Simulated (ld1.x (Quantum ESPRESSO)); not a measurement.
# Pm: generating and testing a TM potential

Aim: build the potential from the settings below, then test how well it stands in for the atom: other configurations, scattering, ghost states and the plane-wave cutoff that it needs.

The numbers are computed with ld1.x (Quantum ESPRESSO) 7.5 (PBE, scalar-relativistic, spin-unpolarised reference atom).

**1. Settings**

The settings as typed:

```json
{
  "element": "promethium (Pm, Z = 61)",
  "type": "norm-conserving Troullier–Martins (Kleinman–Bylander form)",
  "frozen core": "[Kr] 4d10",
  "valence charge": "15",
  "reference configuration": "4f4 5s2 5p6 5d0 6s0 6p0 (charge +3)",
  "partial waves": "5s (bound): rc 1.40 bohr; 5p (bound): rc 2.75 bohr; 5d (bound, empty): rc 2.55 bohr; 4f (bound): rc 1.15 bohr",
  "local potential": "all-electron potential smoothed inside 1.90 bohr (lloc = -1)",
  "core correction": "not asked for"
}
```

**2. The generation run**

Pm.in

```
 &input
   title='Pm', zed=61., rel=1, dft='PBE', iswitch=3,
   config='[Xe] 4f4 5d0 6s0 6p0',
   nld=4, rlderiv=3.00, eminld=-7.0, emaxld=5.0, deld=0.02
 /
 &inputp
   pseudotype=2, tm=.true., lloc=-1, rcloc=1.90,
   nlcc=.false.,
   file_pseudopw='Pm.UPF', file_wfcaegen='ae.wfc', file_wfcncgen='nc.wfc', file_beta='beta', file_chi='chi'
 /
4
5S  1  0   2.00   0.00  1.40  1.40  0.0
5P  2  1   6.00   0.00  2.75  2.75  0.0
5D  3  2   0.00   0.00  2.55  2.55  0.0
4F  4  3   4.00   0.00  1.15  1.15  0.0
 &test
   configts(1)='4f4 5s2 5p6 5d0 6s0 6p0'
 /
```

Run with:

```bash
ld1.x < Pm.in > Pm.out
```

Output in Pm.out (without the banner and most projector matrices):

```text
     Program LD1 v.7.5
     --------------------------- All-electron run ----------------------------

     Pm
     scalar relativistic calculation

     atomic number is 61.00
     dft =PBE   lsd =0 sic =0 latt =0  beta=0.20 tr2=1.0E-14
     Exchange-correlation= PBE
                           (   1   4   3   4   0   0   0)
     mesh =1259 r(mesh) = 100.89962 a.u. xmin = -7.00 dx = 0.01250
     1 Ry =  13.60569312 eV, c = 137.03599908

     n l     nl                  e(Ry)          e(Ha)          e(eV)
     1 0     1S 1( 2.00)     -3311.4833     -1655.7417    -45055.0260
     2 0     2S 1( 2.00)      -540.3196      -270.1598     -7351.4220
     2 1     2P 1( 6.00)      -482.7312      -241.3656     -6567.8919
     3 0     3S 1( 2.00)      -119.6634       -59.8317     -1628.1039
     3 1     3P 1( 6.00)      -101.5843       -50.7922     -1382.1251
     4 0     4S 1( 2.00)       -25.6275       -12.8137      -348.6792
     4 1     4P 1( 6.00)       -19.6848        -9.8424      -267.8248
     3 2     3D 1(10.00)       -76.8141       -38.4071     -1045.1092
     5 0     5S 1( 2.00)        -5.0914        -2.5457       -69.2726
     5 1     5P 1( 6.00)        -3.6044        -1.8022       -49.0397
     4 2     4D 1(10.00)       -11.2896        -5.6448      -153.6024
     4 3     4F 1( 4.00)        -2.3265        -1.1633       -31.6540
     5 2     5D 1( 0.00)        -1.7859        -0.8929       -24.2982
     6 0     6S 1( 0.00)        -1.5907        -0.7953       -21.6422
     6 1     6P 1( 0.00)        -1.2243        -0.6121       -16.6570

     final scf error:  8.1E-15 reached in  26 iterations

     Etot =  -20038.198647 Ry,  -10019.099323 Ha, -272633.581524 eV

     Ekin =   21374.673414 Ry,   10687.336707 Ha,  290817.247071 eV
     Encl =  -48594.984693 Ry,  -24297.492346 Ha, -661168.449046 eV
     Eh   =    7637.457032 Ry,    3818.728516 Ha,  103912.896617 eV
     Exc  =    -455.344400 Ry,    -227.672200 Ha,   -6195.276165 eV

     normalization and overlap integrals

     s(1S/1S) =  1.000000  <r> =   0.0232  <r2> =    0.0007  r(max) =   0.0148
     s(2S/2S) =  1.000000  <r> =   0.0990  <r2> =    0.0116  r(max) =   0.0843
     s(2P/2P) =  1.000000  <r> =   0.0871  <r2> =    0.0093  r(max) =   0.0673
     s(3S/3S) =  1.000000  <r> =   0.2605  <r2> =    0.0775  r(max) =   0.2379
     s(3P/3P) =  1.000000  <r> =   0.2588  <r2> =    0.0776  r(max) =   0.2350
     s(4S/4S) =  1.000000  <r> =   0.5920  <r2> =    0.3954  r(max) =   0.5497
     s(4P/4P) =  1.000000  <r> =   0.6264  <r2> =    0.4460  r(max) =   0.5779
     s(3D/3D) =  1.000000  <r> =   0.2362  <r2> =    0.0657  r(max) =   0.1924
     s(5S/5S) =  1.000000  <r> =   1.4053  <r2> =    2.2143  r(max) =   1.2701
     s(5P/5P) =  1.000000  <r> =   1.6128  <r2> =    2.9326  r(max) =   1.4393
     s(4D/4D) =  1.000000  <r> =   0.6848  <r2> =    0.5437  r(max) =   0.6000
     s(4F/4F) =  1.000000  <r> =   0.9372  <r2> =    1.1297  r(max) =   0.6229
     s(5D/5D) =  1.000000  <r> =   2.2370  <r2> =    5.7237  r(max) =   1.8948
     s(6S/6S) =  1.000000  <r> =   3.2269  <r2> =   11.5687  r(max) =   3.0091
     s(6P/6P) =  1.000000  <r> =   3.7675  <r2> =   15.8092  r(max) =   3.4960

     ------------------------ End of All-electron run ------------------------

     --------------------- Generating NC pseudopotential ---------------------

      Generating local potential from pseudized AE potential:
      Matching radius rcloc =   1.9000

      Local pseudo, rcloc= 1.895 Estimated cut-off energy=     6.53 Ry

      Wfc   5S  rcut= 1.404  Using Troullier-Martins method

      Wfc   5P  rcut= 2.757  Using Troullier-Martins method

      Wfc   5D  rcut= 2.558  Using Troullier-Martins method

      Wfc   4F  rcut= 1.149  Using Troullier-Martins method

     ------------------- End of pseudopotential generation -------------------

     [... the all-electron block is printed once more ...]


     Computing logarithmic derivative in   2.99037
     Computing logarithmic derivative in   2.99037
     Computing the partial wave expansion
     R is outside the sphere for l=    0 j= 0.00
     R is outside the sphere for l=    1 j= 0.00
     R is outside the sphere for l=    2 j= 0.00
     R is outside the sphere for l=    3 j= 0.00

     ---------------------- Testing the pseudopotential ----------------------

     Pm
     scalar relativistic calculation

     atomic number is 61.00   valence charge is 15.00
     dft =PBE   lsd =0 sic =0 latt =0  beta=0.20 tr2=1.0E-14
     mesh =1259 r(mesh) = 100.89962 xmin = -7.00 dx = 0.01250

     n l     nl             e AE (Ry)        e PS (Ry)    De AE-PS (Ry)
     4 3     4F   1( 4.00)       -2.32653       -2.32648       -0.00004
     1 0     5S   1( 2.00)       -5.09144       -5.09148        0.00004
     2 1     5P   1( 6.00)       -3.60435       -3.60435       -0.00000
     3 2     5D   1( 0.00)       -1.78589       -1.78589        0.00000
     2 0     6S   1( 0.00)       -1.59068       -1.59461        0.00393
     3 1     6P   1( 0.00)       -1.22427       -1.24686        0.02260  !

     eps = 6.1E-15  iter =  8

     Etot =  -20038.198647 Ry,  -10019.099323 Ha, -272633.581524 eV
     Etotps =  -132.798680 Ry,     -66.399340 Ha,   -1806.818089 eV

     Ekin =     126.484743 Ry,      63.242371 Ha,    1720.912594 eV
     Encl =    -276.510988 Ry,    -138.255494 Ha,   -3762.123645 eV
     Ehrt =      95.966758 Ry,      47.983379 Ha,    1305.694264 eV
     Ecxc =     -14.254897 Ry,      -7.127448 Ha,    -193.947748 eV
     Epseu=     -64.484297 Ry,     -32.242148 Ha,    -877.353554 eV

     ---------------------- End of pseudopotential test ----------------------
```

It took 2.2 s on 1 thread of Neoverse-V1, shared host. This counts the later configuration tests of the new file too.

All-electron and pseudo partial waves u(r) = r·R(r), from the program's wave files:

```csv
r (bohr),5d AE,5d PS
0.138,0.2195,0.0015
0.275,0.0029,0.0116
0.413,-0.2791,0.0377
0.550,-0.3355,0.0836
0.688,-0.2188,0.1509
0.825,-0.0299,0.2355
0.963,0.1692,0.3324
1.100,0.3450,0.4320
1.238,0.4888,0.5270
1.375,0.5962,0.6084
1.513,0.6715,0.6723
1.650,0.7175,0.7151
1.788,0.7399,0.7378
1.925,0.7433,0.7422
2.062,0.7322,0.7317
2.200,0.7100,0.7099
2.338,0.6800,0.6800
2.475,0.6451,0.6451
2.613,0.6068,0.6068
2.750,0.5669,0.5669
2.888,0.5262,0.5262
3.025,0.4858,0.4858
3.162,0.4463,0.4463
3.300,0.4077,0.4077
3.438,0.3708,0.3708
3.575,0.3360,0.3360
```

**3. Testing the new file in other configurations**

Pm.test.in

```
 &input
   title='Pm', zed=61., rel=1, dft='PBE', iswitch=2,
   config='[Xe] 4f4 5d0 6s0 6p0'
 /
 &test
   file_pseudo='Pm.UPF', nconf=8,
   configts(1)='4f4 5s2 5p6 5d0 6s0 6p0',
   configts(2)='4f5 5s2 5p6 5d0 6s2 6p0',
   configts(3)='4f5 5s2 5p6 5d0 6s1 6p0',
   configts(4)='4f5 5s2 5p6 5d0 6s0 6p0',
   configts(5)='4f4 5s2 5p6 5d0 6s2 6p0',
   configts(6)='4f5 5s2 5p6 5d1 6s0 6p0',
   configts(7)='4f5 5s1 5p6 5d0 6s2 6p0',
   configts(8)='4f5 5s2 5p6 5d1 6s1 6p0'
 /
```

Run with:

```bash
ld1.x < Pm.test.in > Pm.test.out
```

Pm.test.out, the pseudopotential blocks:

```text
     ---------------------- Testing the pseudopotential ----------------------

     Pm
     scalar relativistic calculation

     atomic number is 61.00   valence charge is 15.00
     dft =PBE   lsd =0 sic =0 latt =0  beta=0.20 tr2=1.0E-14
     mesh =1259 r(mesh) = 100.89962 xmin = -7.00 dx = 0.01250

     n l     nl             e AE (Ry)        e PS (Ry)    De AE-PS (Ry)
     4 3     4F   1( 4.00)       -2.32653       -2.32648       -0.00004
     1 0     5S   1( 2.00)       -5.09144       -5.09148        0.00004
     2 1     5P   1( 6.00)       -3.60435       -3.60435       -0.00000
     3 2     5D   1( 0.00)       -1.78589       -1.78589        0.00000
     2 0     6S   1( 0.00)       -1.59068       -1.59461        0.00393
     3 1     6P   1( 0.00)       -1.22427       -1.24686        0.02260  !

     eps = 5.0E-15  iter = 13

     Etot =  -20038.198647 Ry,  -10019.099323 Ha, -272633.581524 eV
     Etotps =  -132.798679 Ry,     -66.399340 Ha,   -1806.818079 eV

     Ekin =     126.484744 Ry,      63.242372 Ha,    1720.912617 eV
     Encl =    -276.510988 Ry,    -138.255494 Ha,   -3762.123653 eV
     Ehrt =      95.966759 Ry,      47.983379 Ha,    1305.694268 eV
     Ecxc =     -14.254897 Ry,      -7.127448 Ha,    -193.947749 eV
     Epseu=     -64.484297 Ry,     -32.242149 Ha,    -877.353563 eV

     ---------------------- End of pseudopotential test ----------------------

     ---------------------- Testing the pseudopotential ----------------------

     Pm
     [...]
     n l     nl             e AE (Ry)        e PS (Ry)    De AE-PS (Ry)
     4 3     4F   1( 5.00)       -0.15819       -0.15817       -0.00002
     1 0     5S   1( 2.00)       -3.07751       -3.08679        0.00928  !
     2 1     5P   1( 6.00)       -1.66629       -1.66464       -0.00165
     3 2     5D   1( 0.00)       -0.13249       -0.13632        0.00383
     2 0     6S   1( 2.00)       -0.26032       -0.26070        0.00037
     3 1     6P   1( 0.00)       -0.08965       -0.09045        0.00080

     eps = 8.0E-15  iter = 24

     Etot =  -20041.139296 Ry,  -10020.569648 Ha, -272673.591103 eV
     Etotps =  -135.741579 Ry,     -67.870789 Ha,   -1846.858266 eV
     dEtot_ae =      -2.940650 Ry
     dEtot_ps =      -2.942899 Ry,   Delta E=       0.002250 Ry

     [...]
     ---------------------- End of pseudopotential test ----------------------

     ---------------------- Testing the pseudopotential ----------------------

     Pm
     [...]
     n l     nl             e AE (Ry)        e PS (Ry)    De AE-PS (Ry)
     4 3     4F   1( 5.00)       -0.59916       -0.59980        0.00064
     1 0     5S   1( 2.00)       -3.52342       -3.53375        0.01032  !
     2 1     5P   1( 6.00)       -2.11112       -2.11024       -0.00088
     3 2     5D   1( 0.00)       -0.53395       -0.53962        0.00567  !
     2 0     6S   1( 1.00)       -0.61079       -0.61196        0.00117
     3 1     6P   1( 0.00)       -0.38764       -0.39024        0.00260

     eps = 6.3E-15  iter = 25

     Etot =  -20040.707645 Ry,  -10020.353822 Ha, -272667.718180 eV
     Etotps =  -135.309026 Ry,     -67.654513 Ha,   -1840.973090 eV
     dEtot_ae =      -2.508998 Ry
     dEtot_ps =      -2.510347 Ry,   Delta E=       0.001349 Ry

     [...]
     ---------------------- End of pseudopotential test ----------------------

     ---------------------- Testing the pseudopotential ----------------------

     Pm
     [...]
     n l     nl             e AE (Ry)        e PS (Ry)    De AE-PS (Ry)
     4 3     4F   1( 5.00)       -1.11651       -1.11814        0.00163
     1 0     5S   1( 2.00)       -4.04600       -4.05773        0.01173  !
     2 1     5P   1( 6.00)       -2.62929       -2.62942        0.00013
     3 2     5D   1( 0.00)       -0.99993       -1.00776        0.00782  !
     2 0     6S   1( 0.00)       -0.99884       -1.00133        0.00248
     3 1     6P   1( 0.00)       -0.71435       -0.72071        0.00635  !

     eps = 6.5E-15  iter = 18

     Etot =  -20039.903542 Ry,  -10019.951771 Ha, -272656.777802 eV
     Etotps =  -134.502876 Ry,     -67.251438 Ha,   -1830.004861 eV
     dEtot_ae =      -1.704895 Ry
     dEtot_ps =      -1.704197 Ry,   Delta E=      -0.000698 Ry

     [...]
     ---------------------- End of pseudopotential test ----------------------

     ---------------------- Testing the pseudopotential ----------------------

     Pm
     [...]
     n l     nl             e AE (Ry)        e PS (Ry)    De AE-PS (Ry)
     4 3     4F   1( 4.00)       -1.17081       -1.16852       -0.00229
     1 0     5S   1( 2.00)       -3.94245       -3.94040       -0.00205
     2 1     5P   1( 6.00)       -2.46864       -2.46629       -0.00235
     3 2     5D   1( 0.00)       -0.73773       -0.73621       -0.00151
     2 0     6S   1( 2.00)       -0.72188       -0.72286        0.00099
     3 1     6P   1( 0.00)       -0.46059       -0.46802        0.00743  !

     eps = 5.4E-15  iter = 18

     Etot =  -20040.497911 Ry,  -10020.248956 Ha, -272664.864612 eV
     Etotps =  -135.102899 Ry,     -67.551450 Ha,   -1838.168589 eV
     dEtot_ae =      -2.299265 Ry
     dEtot_ps =      -2.304220 Ry,   Delta E=       0.004955 Ry

     [...]
     ---------------------- End of pseudopotential test ----------------------

     ---------------------- Testing the pseudopotential ----------------------

     Pm
     [...]
     n l     nl             e AE (Ry)        e PS (Ry)    De AE-PS (Ry)
     4 3     4F   1( 5.00)       -0.47134       -0.47410        0.00276
     1 0     5S   1( 2.00)       -3.38825       -3.39581        0.00756  !
     2 1     5P   1( 6.00)       -1.98429       -1.98148       -0.00281
     3 2     5D   1( 1.00)       -0.44736       -0.45060        0.00324
     2 0     6S   1( 0.00)       -0.55164       -0.55192        0.00028
     3 1     6P   1( 0.00)       -0.34411       -0.34552        0.00142

     eps = 8.5E-15  iter = 17

     Etot =  -20040.616796 Ry,  -10020.308398 Ha, -272666.482122 eV
     Etotps =  -135.221804 Ry,     -67.610902 Ha,   -1839.786375 eV
     dEtot_ae =      -2.418149 Ry
     dEtot_ps =      -2.423125 Ry,   Delta E=       0.004976 Ry

     [...]
     ---------------------- End of pseudopotential test ----------------------

     ---------------------- Testing the pseudopotential ----------------------

     Pm
     [...]
     n l     nl             e AE (Ry)        e PS (Ry)    De AE-PS (Ry)
     4 3     4F   1( 5.00)       -0.99941       -0.98891       -0.01049  !
     1 0     5S   1( 1.00)       -3.89125       -3.89704        0.00580  !
     2 1     5P   1( 6.00)       -2.43818       -2.43663       -0.00155
     3 2     5D   1( 0.00)       -0.73548       -0.74217        0.00669  !
     2 0     6S   1( 2.00)       -0.72133       -0.72246        0.00112
     3 1     6P   1( 0.00)       -0.45932       -0.46495        0.00563  !

     eps = 6.9E-15  iter = 18

     Etot =  -20037.668740 Ry,  -10018.834370 Ha, -272626.371777 eV
     Etotps =  -132.260882 Ry,     -66.130441 Ha,   -1799.500976 eV
     dEtot_ae =       0.529907 Ry
     dEtot_ps =       0.537797 Ry,   Delta E=      -0.007890 Ry

     [...]
     ---------------------- End of pseudopotential test ----------------------

     ---------------------- Testing the pseudopotential ----------------------

     Pm
     [...]
     n l     nl             e AE (Ry)        e PS (Ry)    De AE-PS (Ry)
     4 3     4F   1( 5.00)       -0.08121       -0.08170        0.00050
     1 0     5S   1( 2.00)       -2.99314       -2.99909        0.00595  !
     2 1     5P   1( 6.00)       -1.58756       -1.58340       -0.00416
     3 2     5D   1( 1.00)       -0.08851       -0.08988        0.00137
     2 0     6S   1( 1.00)       -0.23184       -0.23114       -0.00069
     3 1     6P   1( 0.00)       -0.07681       -0.07675       -0.00006

     eps = 1.5E-15  iter = 19

     Etot =  -20041.002962 Ry,  -10020.501481 Ha, -272671.736179 eV
     Etotps =  -135.607820 Ry,     -67.803910 Ha,   -1845.038383 eV
     dEtot_ae =      -2.804315 Ry
     dEtot_ps =      -2.809141 Ry,   Delta E=       0.004825 Ry

     [...]
     ---------------------- End of pseudopotential test ----------------------
```

The tests as a table, with energies relative to 4f4 5s2 5p6 5d0 6s0 6p0.

```tsv
valence configuration	charge	ΔE all-electron (eV)	error AE − PS (meV)
4f5 5s2 5p6 5d0 6s2 6p0	0	-40.010	+31
4f5 5s2 5p6 5d0 6s1 6p0	+1	-34.137	+18
4f5 5s2 5p6 5d0 6s0 6p0	+2	-23.196	-9.5
4f4 5s2 5p6 5d0 6s2 6p0	+1	-31.283	+67
4f5 5s2 5p6 5d1 6s0 6p0	+1	-32.901	+68
4f5 5s1 5p6 5d0 6s2 6p0	+1	7.210	-107
4f5 5s2 5p6 5d1 6s1 6p0	0	-38.155	+66
```

**4. Scattering by logarithmic derivatives**

Taken from the files of the generation run. The phase is arctan(r·u′/u) with u = r·R, unwrapped, with energies in Ry. A pole is an energy at which the radial function vanishes at the test radius. The pseudo phase is shifted by a multiple of π to meet the all-electron one at the reference energy. Levels narrower than the energy grid can be missing from the poles. The last column is the largest difference on the grid between −1 and +1 Ry.

| channel | radius (bohr) | reference (Ry) | poles AE | poles PS | window around the reference with phases within 0.05 rad (Ry) | largest difference near zero (rad) |
| --- | --- | --- | --- | --- | --- | --- |
| s | 2.99 | -5.09 | -5.04, 0.84 | -5.04, 0.75, 4.90 | below 2.5 | 0.012 |
| p | 2.99 | -3.60 | -3.46, 2.10 | -3.46, 1.27 | below -1.4 | 0.374 |
| d | 2.99 | -1.79 | -1.21, 4.30 | -1.21, 3.78 | below 0.6 | 0.109 |
| f | 2.99 | -2.33 | -2.30, 1.51 | -2.30, 1.75 | below -0.6 | 0.149 |

Phases (rad) along the scan:

```csv
E (Ry),p AE,p PS,s AE,s PS
-7.00,1.415,1.415,1.409,1.409
-6.48,1.405,1.405,1.396,1.396
-5.96,1.392,1.392,1.376,1.376
-5.44,1.374,1.374,1.321,1.321
-4.92,1.348,1.347,-1.682,-1.682
-4.40,1.295,1.294,-1.767,-1.767
-3.88,1.001,0.999,-1.808,-1.808
-3.36,-1.637,-1.637,-1.858,-1.859
-2.84,-1.767,-1.770,-1.938,-1.939
-2.32,-1.846,-1.852,-2.100,-2.103
-1.80,-1.954,-1.971,-2.584,-2.598
-1.28,-2.177,-2.249,-3.819,-3.844
-0.76,-2.886,-3.260,-4.381,-4.392
-0.24,-4.025,-4.253,-4.563,-4.571
0.28,-4.417,-4.527,-4.652,-4.659
0.80,-4.563,-4.644,-4.709,-4.718
1.32,-4.640,-4.719,-4.753,-4.766
1.84,-4.691,-4.783,-4.795,-4.814
2.36,-4.731,-4.863,-4.840,-4.877
2.88,-4.767,-5.019,-4.901,-4.995
3.40,-4.805,-5.761,-5.002,-5.445
3.92,-4.850,-7.391,-5.236,-7.346
4.44,-4.915,-7.664,-6.121,-7.732
4.96,-5.036,-7.756,-7.259,-7.867
```

**5. Cutoff and ghost test in a Bessel basis**

This step uses the generator's waves and projectors in a separate script. Basis: spherical Bessel functions vanishing at 20 bohr, q² up to the cutoff; potential fixed at the reference.

All-electron valence levels (Ry): 5s -5.0914, 6s -1.5907, 5p -3.6044, 6p -1.2243, 5d -1.7859, 4f -2.3265. The lowest levels of each channel (Ry) by cutoff; the last column sums, over occupied levels, occupation times the distance from the level at 400 Ry. A positive value at high cutoff is not a bound level.

```csv
cutoff (Ry),s #1,s #2,p #1,p #2,d #1,f #1,Σ f·Δε (mRy)
8,-4.5961,-1.4872,-3.5501,-1.2078,-1.7174,-0.7205,7739.4
18,-5.0168,-1.5729,-3.6041,-1.2456,-1.7857,-0.7539,6441.1
35,-5.0661,-1.5862,-3.6044,-1.2468,-1.7859,-0.7667,6289.2
55,-5.0874,-1.5933,-3.6044,-1.2469,-1.7859,-0.7791,6197.2
90,-5.0906,-1.5943,-3.6044,-1.2469,-1.7859,-0.8806,5784.9
140,-5.0914,-1.5946,-3.6044,-1.2469,-1.7859,-1.8873,1756.5
230,-5.0915,-1.5946,-3.6044,-1.2469,-1.7859,-2.3231,12.9
260,-5.0915,-1.5946,-3.6044,-1.2469,-1.7859,-2.3259,1.8
300,-5.0915,-1.5946,-3.6044,-1.2469,-1.7859,-2.3262,0.6
400,-5.0915,-1.5946,-3.6044,-1.2469,-1.7859,-2.3264,0.0
```

The sum stays within 10 mRy from 260 Ry and within 1 mRy from 300 Ry. The sum leaves out empty levels, which can need more. Ghost test: no level below the all-electron spectrum of its channel (s, p, d, f tested).

**6. Summary of results**

| quantity | value |
| --- | --- |
| cutoffs for 10 and 1 mRy, occupied levels | 260 Ry and 300 Ry |
| bound ghosts | none found |
| largest test error (AE − PS) | -107 meV, for 4f5 5s1 5p6 5d0 6s2 6p0 |
| largest phase difference near zero energy, channels read | 0.374 rad |

The worst unpolarised test, 4f5 5s1 5p6 5d0 6s2 6p0, is off by 107 meV on 7.2 eV; by total energies transferability rates as poor. The potential is very hard: the looser tolerance needs 260 Ry. The slowest occupied level is 4f: taken alone it needs 260 Ry to come within 1 mRy, against 90 Ry for 5s. It is free of bound ghosts as far as tested. Of the channels read, p scatters worst near zero energy, by up to 0.37 rad. In the p channel the atom's pole at 2.10 Ry sits lower, at 1.27 Ry, in the pseudo curve.
